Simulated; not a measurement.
Working through a rigid torsion scan of CH5FOSi2, SMILES O=C[SiH2][SiH2]F

Program: the DFT code, driven from Python.

Run as a notebook:

In [1]:
```python
from dataclasses import dataclass

import dft as az
from ase import Atoms
```

In [2]:
```python
@dataclass
class RunConfig:
    basis_set: str = "def2-SVP"
    functional: str = "hf"
    force_tol: float = 0.02
```

In [3]:
```python
opts = RunConfig()
```

In [4]:
```python
atoms = Atoms(["O", "C", "Si", "Si", "F", "H", "H", "H", "H", "H"], positions=[
    (-2.242, -0.7135, -0.0629),
    (-1.6788, -0.0931, 0.8085),
    (-0.1442, 0.8268, 0.3657),
    (1.2586, -0.5976, -0.8663),
    (2.6428, 0.0214, -1.1186),
    (-1.9931, -0.0592, 1.8617),
    (0.6257, 1.2189, 1.6385),
    (-0.3556, 2.1139, -0.3589),
    (0.5942, -0.8771, -2.1538),
    (1.3755, -1.8918, -0.1109),
])

# start the scan from a relaxed geometry
first = az.Crystal.molecule_from_ase(atoms).calculation()
first = first.basis(gaussian=opts.basis_set)
first = first.functional(opts.functional)
first = first.relax(force_tolerance=opts.force_tol, max_steps=80)
atoms.positions = first.run(threads=1).report["positions_ang"]

start = atoms.get_dihedral(1, 2, 3, 4)
energies = {}
for turn in range(0, 360, 30):
    turned = atoms.copy()
    turned.set_dihedral(1, 2, 3, 4, start + turn, indices=[3, 4, 8, 9])
    calculation = (
        az.Crystal.molecule_from_ase(turned).calculation()
        .basis(gaussian=opts.basis_set)
        .functional(opts.functional)
    )
    energies[round((start + turn) % 360)] = calculation.run(threads=1).report["free_energy_ev"]
floor = min(energies.values())
print("dihedral C1-Si2-Si3-F4 (deg)   E - E(min) (kcal/mol)")
for angle, e in sorted(energies.items()):
    print(f"{angle:8d} {23.060548 * (e - floor):14.3f}  " + "#" * int(30 * (e - floor) / max(max(energies.values()) - floor, 1e-9)))
```
```text
dihedral C1-Si2-Si3-F4 (deg)   E - E(min) (kcal/mol)
       0          5.984  ##############################
      30          3.601  ##################
      60          1.338  ######
      90          1.956  #########
     120          2.760  #############
     150          1.283  ######
     180          0.000
     210          1.306  ######
     240          2.760  #############
     270          1.935  #########
     300          1.341  ######
     330          3.632  ##################
```

The scan is rigid and the energies are electronic, in a modest basis. With rigid groups the curve can differ much from the relaxed path, the start wasn't checked as a minimum of this torsion, and equivalent turns needn't return to the same energy. Hardware and time: 60 s on 1 thread of Arm Neoverse V1, with other jobs on the host, peak memory 0.27 GiB.
